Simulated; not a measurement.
# MoH3: a trial structure relaxed, part 2 of 2

Aim: relax a trial structure of MoH3 and see where it ends.

DFT PBE, scalar-relativistic, plane waves, PAW. The steps go on from the part before.

## 4. Final relaxation

The end of the coarse run is made exact in the group found at a tolerance of 0.06 Å and reduced to its primitive cell.

Input file input.yaml:

```yaml
crystal:
  lattice:
    - [0.0, 2.2572099599, 2.2572099599]
    - [2.2572099599, 0.0, 2.2572099599]
    - [2.2572099599, 2.2572099599, 0.0]
  atoms:
    - { symbol: H, position: [0.25, 0.25, 0.25] }
    - { symbol: H, position: [0.75, 0.75, 0.75] }
    - { symbol: H, position: [0.5, 0.5, 0.5] }
    - { symbol: Mo, position: [0.0, 0.0, 0.0] }
basis:
  ecutwfc: 420
kpoints:
  mp_grid: { grid: [18, 18, 18] }
hamiltonian:
  xc: pbe
scf:
  occupations: { method: gaussian, width: 0.1 }
output:
  forces: true
  stress: true
  eigenvalues: true
  write_density: true
  write_potential: true
  elf: true
  volumetric_format: npy
relax:
  adjacent_minimum: "off"
  f_tol: 0.01
  max_steps: 80
  cell: { stress_tol: 0.05 }
```

The run is started by

```console
> dft run input.yaml --threads 1 --pin off --max-ram 2048MiB --backend cpu --events-out ev --progress --plain --runs-dir out
```

Log:

```text
Warning: RAYON_NUM_THREADS=1 ignored (pool sized by the plan → 1); use --threads N
Engine: dft, aarch64-unknown-linux-gnu
Pseudopotentials: kind: paw
Pseudopotential: H, paw, valence charge 1, recommended cutoff 420 eV (normal), H.paw
Pseudopotential: Mo, paw, valence charge 14, recommended cutoff 420 eV (normal), Mo.paw
Functional definition: PBE
  parameter kappa = 0.804
  parameter beta = 0.06672455060314922
  exchange = pbe_x(kappa = kappa, mu = beta*pi^2/3)
  correlation = pbe_c(beta = beta)
Crystal: 4 atoms, lattice volume = 23.001 Å³
Basis set: ecut = 420 eV, 459 PW (Γ), exchange–correlation on 48×48×48 points (8 copies of the dense FFT grid, shifted against one another)
Bands: 13, of which v1, the nominal top of the filled ones, is band 9 counted from 1 (8 counted from 0)
Symmetry: 48 space group operations
Space group: Fm-3m (ITA 225), of the structure as read, at distance tolerance 2.8e-5 Å
k-points: 195 of 5832
Non-local potential: H, projectors of the file, l = 0: 2, l = 1: 1
Non-local potential: Mo, projectors of the file, l = 0: 3, l = 1: 2, l = 2: 2, l = 3: 1
PAW form: soft (Blöchl's): semilocal exchange-correlation on the pseudo side does not see the compensation charge
PAW one-centre angular grid: H, 110 points (default); XC on 64 Gauss nodes
PAW one-centre angular grid: Mo, 590 points (default); XC on 64 Gauss nodes
Initial density: superposition of atomic densities (neutral atoms: chi_scale 0, normalization atom), corrected by the library's trained network
Initial wavefunctions: pseudopotential atomic-orbital guess
Functional: x = pbe(κ = 0.804, μ = 0.2195149727645171), c = pbe(β = 0.06672455060314922)
SCF iter   1: F=—  HF=-5002.002383 eV  |F-HF|=—  |Δ(HF+E_count)|=         —  Δρ=1.33e-2  dr2=1.57e-2  ethr=1.77e-3  ⟨swp⟩=5.0  Hψ=12636  notcnv=0
preconditioner: auto → none  [metal: Δε(μ)=0.009 eV  Ē_g=8.971 eV  σ=0.100 eV  W_gap=0.05  n_scr=8 (ndim 8)  ℏωp=23.2 eV  f_vac=0.000  D(μ)=1.62/eV (n_scr^D=14)  sad-step TF]
SCF iter   2: F=—  HF=-5002.003055 eV  |F-HF|=—  |Δ(HF+E_count)|=   6.73e-4  Δρ=7.72e-3  dr2=5.77e-3  ethr=9.25e-5  ⟨swp⟩=1.0  Hψ=4095  notcnv=0
SCF iter   3: F=—  HF=-5002.003087 eV  |F-HF|=—  |Δ(HF+E_count)|=   3.22e-5  Δρ=4.82e-4  dr2=2.88e-5  ethr=3.39e-5  ⟨swp⟩=1.4  Hψ=2706  notcnv=0
SCF iter   4: F=—  HF=-5002.003092 eV  |F-HF|=—  |Δ(HF+E_count)|=   4.76e-6  Δρ=1.33e-4  dr2=2.04e-6  ethr=1.69e-7  ⟨swp⟩=2.0  Hψ=4121  notcnv=0
SCF iter   5: F=—  HF=-5002.003092 eV  |F-HF|=—  |Δ(HF+E_count)|=   3.41e-7  Δρ=3.63e-5  dr2=1.58e-7  ethr=1.20e-8  ⟨swp⟩=2.7  Hψ=3686  notcnv=0
SCF iter   6: F=-5002.003092 eV  HF=-5002.003092 eV  |F-HF|=1.92e-9  |Δ(HF+E_count)|=   1.99e-9  Δρ=4.75e-6  dr2=3.13e-9  ethr=5.88e-10  ⟨swp⟩=8.0  Hψ=13325  notcnv=0
SCF 1 converged in 6 iterations: F = -5002.003092 eV  dr2 = 3.13e-9
relax step   1: F+E_penalty+E_count = -5002.00309244 eV  Δ(F+E_penalty+E_count) = +0.000e0 eV  max|allowed force component| = 9.035e-20 eV/Å  Δτ_max = 0.0000 Å  P = +0.358 GPa  Ω = 23.001 Å³  (6 SCF iters, dr2 threshold 1.00e-7 eV, accepted)
Crystal: 4 atoms, lattice volume = 23.090 Å³
Initial density: handed on by an earlier stage of this run
Initial wavefunctions: those handed on with the density
iter 1 solved again at ethr=3.30e-7 eV; its pass at ethr=3.10e-3 eV (dr2=5.61e-5 eV) is discarded
SCF iter   1: F=—  HF=-5002.002924 eV  |F-HF|=—  |Δ(HF+E_count)|=         —  Δρ=5.10e-4  dr2=5.72e-5  ethr=3.30e-7  ⟨swp⟩=2.7  Hψ=15647  notcnv=0
preconditioner: auto → none  [metal: Δε(μ)=0.026 eV  Ē_g=8.926 eV  σ=0.100 eV  W_gap=0.15  n_scr=8 (ndim 8)  ℏωp=23.2 eV  f_vac=0.000  D(μ)=1.64/eV (n_scr^D=14)]
SCF iter   2: F=—  HF=-5002.002910 eV  |F-HF|=—  |Δ(HF+E_count)|=   1.37e-5  Δρ=2.44e-4  dr2=1.13e-5  ethr=3.30e-7  ⟨swp⟩=1.1  Hψ=2553  notcnv=0
SCF iter   3: F=—  HF=-5002.002907 eV  |F-HF|=—  |Δ(HF+E_count)|=   3.19e-6  Δρ=4.09e-5  dr2=4.23e-7  ethr=6.62e-8  ⟨swp⟩=1.1  Hψ=2565  notcnv=0
iter 4 did not close the SCF: its close was put off for the readings that it lacked (scf_convergence_deferred on its scf_iter line)
SCF iter   4: F=-5002.002907 eV  HF=-5002.002907 eV  |F-HF|=3.23e-10  |Δ(HF+E_count)|=   1.26e-7  Δρ=7.36e-6  dr2=6.16e-9  ethr=2.49e-9  ⟨swp⟩=2.3  Hψ=3282  notcnv=0
iter 5 did not close the SCF: its close was put off for the readings that it lacked (scf_convergence_deferred on its scf_iter line)
SCF iter   5: F=-5002.002907 eV  HF=-5002.002907 eV  |F-HF|=8.55e-11  |Δ(HF+E_count)|=  9.50e-10  Δρ=1.07e-6  dr2=1.79e-10  ethr=3.62e-11  ⟨swp⟩=2.7  Hψ=3583  notcnv=0
SCF iter   6: F=-5002.002907 eV  HF=-5002.002907 eV  |F-HF|=1.82e-12  |Δ(HF+E_count)|=  2.36e-11  Δρ=1.46e-7  dr2=3.90e-12  ethr=1.05e-12  ⟨swp⟩=3.5  Hψ=10351  notcnv=0
SCF 2 converged in 6 iterations: F = -5002.002907 eV  dr2 = 3.90e-12
relax step   2: F+E_penalty+E_count = -5002.00290692 eV  Δ(F+E_penalty+E_count) = +1.855e-4 eV  max|allowed force component| = 6.867e-19 eV/Å  Δτ_max = 0.0000 Å  P = -0.442 GPa  Ω = 23.090 Å³  energy of the carried Pulay correction = -1.614e-4 eV  (6 SCF iters, dr2 threshold 3.20e-7 eV, rejected (line search))
Crystal: 4 atoms, lattice volume = 23.041 Å³
iter 1 solved again at ethr=9.96e-8 eV; its pass at ethr=3.10e-3 eV (dr2=1.69e-5 eV) is discarded
SCF iter   1: F=—  HF=-5002.003071 eV  |F-HF|=—  |Δ(HF+E_count)|=         —  Δρ=2.80e-4  dr2=1.72e-5  ethr=9.96e-8  ⟨swp⟩=2.7  Hψ=15641  notcnv=0
preconditioner: auto → none  [metal: Δε(μ)=0.026 eV  Ē_g=8.946 eV  σ=0.100 eV  W_gap=0.14  n_scr=8 (ndim 8)  ℏωp=23.2 eV  f_vac=0.000  D(μ)=1.64/eV (n_scr^D=14)]
SCF iter   2: F=—  HF=-5002.003067 eV  |F-HF|=—  |Δ(HF+E_count)|=   4.24e-6  Δρ=1.34e-4  dr2=3.37e-6  ethr=9.96e-8  ⟨swp⟩=1.1  Hψ=2553  notcnv=0
SCF iter   3: F=—  HF=-5002.003065 eV  |F-HF|=—  |Δ(HF+E_count)|=   2.33e-6  Δρ=2.27e-5  dr2=1.31e-7  ethr=1.98e-8  ⟨swp⟩=1.1  Hψ=2554  notcnv=0
SCF iter   4: F=—  HF=-5002.003065 eV  |F-HF|=—  |Δ(HF+E_count)|=   9.36e-8  Δρ=4.19e-6  dr2=2.09e-9  ethr=7.69e-10  ⟨swp⟩=2.4  Hψ=3420  notcnv=0
SCF iter   5: F=—  HF=-5002.003065 eV  |F-HF|=—  |Δ(HF+E_count)|=  3.34e-10  Δρ=6.38e-7  dr2=7.53e-11  ethr=1.23e-11  ⟨swp⟩=2.5  Hψ=3529  notcnv=0
SCF iter   6: F=-5002.003065 eV  HF=-5002.003065 eV  |F-HF|=1.82e-12  |Δ(HF+E_count)|=  1.09e-11  Δρ=1.00e-7  dr2=2.00e-12  ethr=1.00e-12  ⟨swp⟩=5.0  Hψ=9281  notcnv=0
SCF 3 converged in 6 iterations: F = -5002.003065 eV  dr2 = 2.00e-12
relax step   3: F+E_penalty+E_count = -5002.00306463 eV  Δ(F+E_penalty+E_count) = +2.780e-5 eV  max|allowed force component| = 1.175e-18 eV/Å  Δτ_max = 0.0000 Å  P = -0.001 GPa  Ω = 23.041 Å³  energy of the carried Pulay correction = -7.211e-5 eV  (6 SCF iters, accepted)
Initial wavefunctions: pseudopotential atomic-orbital guess (no wavefunctions were taken with the density)
iter 1 solved again at ethr=2.37e-8 eV; its pass at ethr=3.10e-3 eV (dr2=4.03e-6 eV) is discarded
SCF iter   1: F=—  HF=-5002.003160 eV  |F-HF|=—  |Δ(HF+E_count)|=         —  Δρ=9.49e-6  dr2=2.41e-9  ethr=2.37e-8  ⟨swp⟩=3.0  Hψ=20106  notcnv=0
preconditioner: auto → none  [metal: Δε(μ)=0.026 eV  Ē_g=8.945 eV  σ=0.100 eV  W_gap=0.14  n_scr=8 (ndim 8)  ℏωp=23.2 eV  f_vac=0.000  D(μ)=1.64/eV (n_scr^D=14)]
SCF iter   2: F=—  HF=-5002.003158 eV  |F-HF|=—  |Δ(HF+E_count)|=   1.52e-6  Δρ=4.79e-6  dr2=5.91e-10  ethr=1.42e-11  ⟨swp⟩=2.0  Hψ=4175  notcnv=0
iter 3 did not close the SCF: its close was put off for the readings that it lacked (scf_convergence_deferred on its scf_iter line)
SCF iter   3: F=-5002.003158 eV  HF=-5002.003158 eV  |F-HF|=1.82e-12  |Δ(HF+E_count)|=   2.36e-9  Δρ=2.58e-7  dr2=5.32e-12  ethr=3.48e-12  ⟨swp⟩=2.1  Hψ=3207  notcnv=0
iter 4 did not close the SCF: its close was put off for the readings that it lacked (scf_convergence_deferred on its scf_iter line)
SCF iter   4: F=-5002.003158 eV  HF=-5002.003158 eV  |F-HF|=9.09e-13  |Δ(HF+E_count)|=  4.55e-12  Δρ=8.00e-8  dr2=8.03e-13  ethr=1.00e-12  ⟨swp⟩=1.0  Hψ=2535  notcnv=0
iter 5 did not close the SCF: its close was put off for the readings that it lacked (scf_convergence_deferred on its scf_iter line)
SCF iter   5: F=-5002.003158 eV  HF=-5002.003158 eV  |F-HF|=9.09e-13  |Δ(HF+E_count)|=  9.09e-13  Δρ=1.74e-8  dr2=3.05e-14  ethr=1.00e-12  ⟨swp⟩=1.0  Hψ=2535  notcnv=0
iter 6 did not close the SCF: its close was put off for the readings that it lacked (scf_convergence_deferred on its scf_iter line)
SCF iter   6: F=-5002.003158 eV  HF=-5002.003158 eV  |F-HF|=0.00e0  |Δ(HF+E_count)|=  9.09e-13  Δρ=2.93e-9  dr2=1.73e-15  ethr=1.00e-12  ⟨swp⟩=1.0  Hψ=2535  notcnv=0
SCF iter   7: F=-5002.003158 eV  HF=-5002.003158 eV  |F-HF|=9.09e-13  |Δ(HF+E_count)|=  9.09e-13  Δρ=3.44e-10  dr2=1.12e-17  ethr=1.00e-12  ⟨swp⟩=2.0  Hψ=7103  notcnv=0
SCF 4 converged in 7 iterations: F = -5002.003158 eV  dr2 = 1.12e-17
relax step   4: F+E_penalty+E_count = -5002.00315835 eV  Δ(F+E_penalty+E_count) = -9.372e-5 eV  max|allowed force component| = 1.256e-18 eV/Å  Δτ_max = 0.0000 Å  P = +0.000 GPa  Ω = 23.041 Å³  stress off target by 3.18e-4 GPa  SCF on the basis re-selected at this cell (its energy is not comparable with the rows above)  (7 SCF iters)
basis re-selected at this cell: Δ(F+E_penalty+E_count) = -9.372e-5 eV, ΔP = +0.001 GPa vs the last step (what re-selecting the basis moved, of the pressure what is left beyond the Pulay correction that the steps carried, after the strain that the cell walked since its last selection, with what the two solves' SCF thresholds leave and, on support functions, any second-order correction that the steps lacked; it is no measure of the basis error at this ecutwfc). This SCF's stress stands 3.18e-4 GPa from its target on what of the cell is left free (relax.cell.stress_tol is 5.00e-2 GPa) and its largest allowed force component is 1.26e-18 eV/Å (relax.f_tol is 1.00e-2 eV/Å): within both
SCF converged after 7 iterations
Free energy (F): -5002.003158 eV
Harris-Foulkes:  -5002.003158 eV  (|F-HF|=9.09e-13)
Internal energy: -5001.994974 eV  (E = F + TS)
E sigma→0 (E₀):  -5001.999066 eV
Entropy (-TS):   -0.008184 eV (-2.046 meV/atom)
Fermi energy:    16.803266 eV
--- Per-component energies (eV) ---
  E_band       = -100.333069
  E_kinetic    = 484.959688
  E_local      = -953.008943  (includes V_loc(G=0)·N_el)
  E_nonlocal   = 148.173654
  E_hartree    = 315.616758
  E_xc         = -211.504761
  E_vxc        = -265.503855  (∫ρ·V_xc dr)
  E_paw        = -3203.144113  (= ΣΔE_a)
  E_vpaw       = -146.184110  (= ΣTr[D̂ρ^β])
  E_aug_tail   = -0.003019  (compensation charges beyond the density's cutoff)
  E_ewald      = -1583.084239
  E_smearing   = -0.008184  (= −TS)
  E_closure    = 0.000000  (closes the sum)
  Σ components = -5002.003158   (vs F -5002.003158, Δ=0.00e0)
--- Forces (eV/Å), atoms counted from 1 ---
  atom   1  H     -0.00000000    -0.00000000    -0.00000000
  atom   2  H      0.00000000     0.00000000     0.00000000
  atom   3  H      0.00000000    -0.00000000     0.00000000
  atom   4  Mo    -0.00000000     0.00000000     0.00000000
  max |Σ_I F_I| component: 3.61e-20 eV/Å
--- Stress (GPa, compression-positive) ---
        0.000318      -0.000000      -0.000000
       -0.000000       0.000318      -0.000000
       -0.000000      -0.000000       0.000318
  P = ⅓ Tr σ = 0.0003 GPa (0.003 kbar)
--- Band table (eV; the first three rows and the last of 195) ---
  k-point 0: bands = ["-44.8790", "-18.7893", "-18.7893", "-18.7893", "3.5524", "14.1956", "14.1956", "14.1956", "15.1850", "16.4494", "16.4494", "19.3608", "27.9932"]
  k-point 1: bands = ["-44.8772", "-18.8053", "-18.7913", "-18.7913", "3.6363", "13.4939", "14.2357", "14.2357", "15.9758", "16.4087", "16.4087", "19.1789", "28.1533"]
  k-point 2: bands = ["-44.8722", "-18.8513", "-18.7968", "-18.7968", "3.8826", "12.5566", "14.3414", "14.3414", "16.3128", "16.3128", "17.1237", "18.7682", "28.6139"]
  k-point 194: bands = ["-44.8014", "-19.1466", "-19.0918", "-18.9670", "8.9842", "9.1167", "9.4536", "15.5048", "18.0044", "19.6201", "20.2929", "20.8906", "21.6102"]
--- Relaxed structure (3 steps of the walk, 2 accepted, 1 SCFs on fresh bases) ---
  F+E_penalty+E_count = -5002.00315835 eV   max|allowed force component| = 1.256e-18 eV/Å   (the final SCF, on the basis selected at the relaxed cell)
  cell:  # Å, volume = 23.0408 Å³
    - [5.095372032895588e-35, 2.2585130951064896, 2.2585130951064896]
    - [2.2585130951064896, 1.273843008223894e-35, 2.2585130951064896]
    - [2.2585130951064896, 2.2585130951064896, -3.4393761222045233e-34]
  atoms:
    - { symbol: H, position: [0.24999999999999997, 0.24999999999999997, 0.24999999999999997] }
    - { symbol: H, position: [0.75, 0.75, 0.75] }
    - { symbol: H, position: [0.49999999999999994, 0.49999999999999994, 0.49999999999999994] }
    - { symbol: Mo, position: [-1.418629470182004e-35, 1.418108697027665e-35, -7.06645772675015e-36] }
```

Run time: 15 s. Hardware: 1 thread of Arm Neoverse V2, shared host; peak memory 0.41 GiB.

Relaxation path:

| step | energy from step 1 (eV/cell) | largest force component (eV/Å) | pressure (GPa) | volume (Å³) |
| --- | --- | --- | --- | --- |
| 1 | 0.0000 | 0.0000 | 0.36 | 23.00 |
| 2 | 0.0002 | 0.0000 | -0.44 | 23.09 |
| 3 | 0.0000 | 0.0000 | 0.00 | 23.04 |
| 4 | -0.0001 | 0.0000 | 0.00 | 23.04 |

Step 1 is the start. Step 4 repeats the geometry before it on a plane-wave basis chosen anew for that cell, so its energy need not be comparable with the rows above. Step 2 was tried and not accepted.

Lengths and angles in the start's conventional setting:

|  | before | after | change |
| --- | --- | --- | --- |
| a (Å) | 4.514 | 4.517 | +0.1 % |
| b (Å) | 4.514 | 4.517 | +0.1 % |
| c (Å) | 4.514 | 4.517 | +0.1 % |
| volume (Å³/atom) | 5.75 | 5.76 | +0.2 % |
| shortest distance (Å) | 1.955 | 1.956 | +0.1 % |
| space group (0.01 Å) | Fm-3m | Fm-3m | same |

The run keeps the 48 symmetry operations of the start, so it could not have lowered the symmetry.

The maps below are laid out on this run's own conventional cell (a, b, c = 4.517, 4.517, 4.517 Å).

Density in a lattice plane of the grid's cell (edges 4.52 and 4.52 Å, at 0.000 of the third edge), which holds H and Mo.

Ten even steps from ' ' (0.23 e/Å³) to '@' (6.52 e/Å³):
```
@@@@%%++::..            ..            ..::++%%@@
%%##++--..                              ..--++##
====::..                                  ..::==
....                                          ..
                                                
                      ......                    
                  ..::======::..                
                ..--++##%%##++--..              
..            ..::++%%@@@@@@%%++::..            
....          ..--**@@@@@@@@@@**--..          ..
..            ..::++%%@@@@@@%%++::..            
                ..--++##%%##++--..              
                  ..::======::..                
                      ......                    
                                                
....                                          ..
====::..                                  ..::==
%%##++--..                              ..--++##
@@@@%%++::..            ..            ..::++%%@@
@@@@@@**--..          ......          ..--**@@@@
```
Columns run along the first of these edges and rows up along the second, over one cell in 24 and 20 even steps from the bottom left corner. Atoms in the plane (fractional): H at (0.00, 0.50), H at (0.50, 1.00), Mo at (0.00, 0.00), Mo at (0.50, 0.50).

ELF in the same plane.

Ten even steps from '0' (0.19) to '9' (0.98):
```
346652001479997410025664
666530001357775310003566
664200000123332100000246
331000000000000000000013
000000000000000000000000
000000000013331000000000
332100000246664200000123
775310003566666530001357
997410025664346652001479
998520035653035653002589
997410025664346652001479
775310003566666530001357
332100000246664200000123
000000000013331000000000
000000000000000000000000
331000000000000000000013
664200000123332100000246
666530001357775310003566
346652001479997410025664
035653002589998520035653
```
Columns run along the first of these edges and rows up along the second, over one cell in 24 and 20 even steps from the bottom left corner. Atoms in the plane (fractional): H at (0.00, 0.50), H at (0.50, 1.00), Mo at (0.00, 0.00), Mo at (0.50, 0.50).

Both are smooth fields of the valence electrons: close to the nuclei they are not physical.

Outside the cores ELF peaks at 0.99 at H.

## 5. Results

This closing draws on all 2 parts. Changes of volume or cell count from the first structure of part 1.

| quantity | value |
| --- | --- |
| symmetry at the end (tolerance 0.05 Å) | space group Fm-3m (No. 225) |
| conventional cell | a = 4.517 Å, b = 4.517 Å, c = 4.517 Å, α = 90.00°, β = 90.00°, γ = 90.00° |
| volume | 5.76 Å³/atom |
| energy over the elements (uncorrected; H, N, O, F and Cl as molecules) | +0.41 eV/atom |
| gap on the mesh | none (metal) |

**Reading.** The space group Fm-3m (No. 225) is kept, and the volume per atom shrinks by 58.1 % from the first guess. The formation energy is positive, so the separate elements lie lower. No finished test with a distortion of lower symmetry is shown, so the end may be a saddle point.
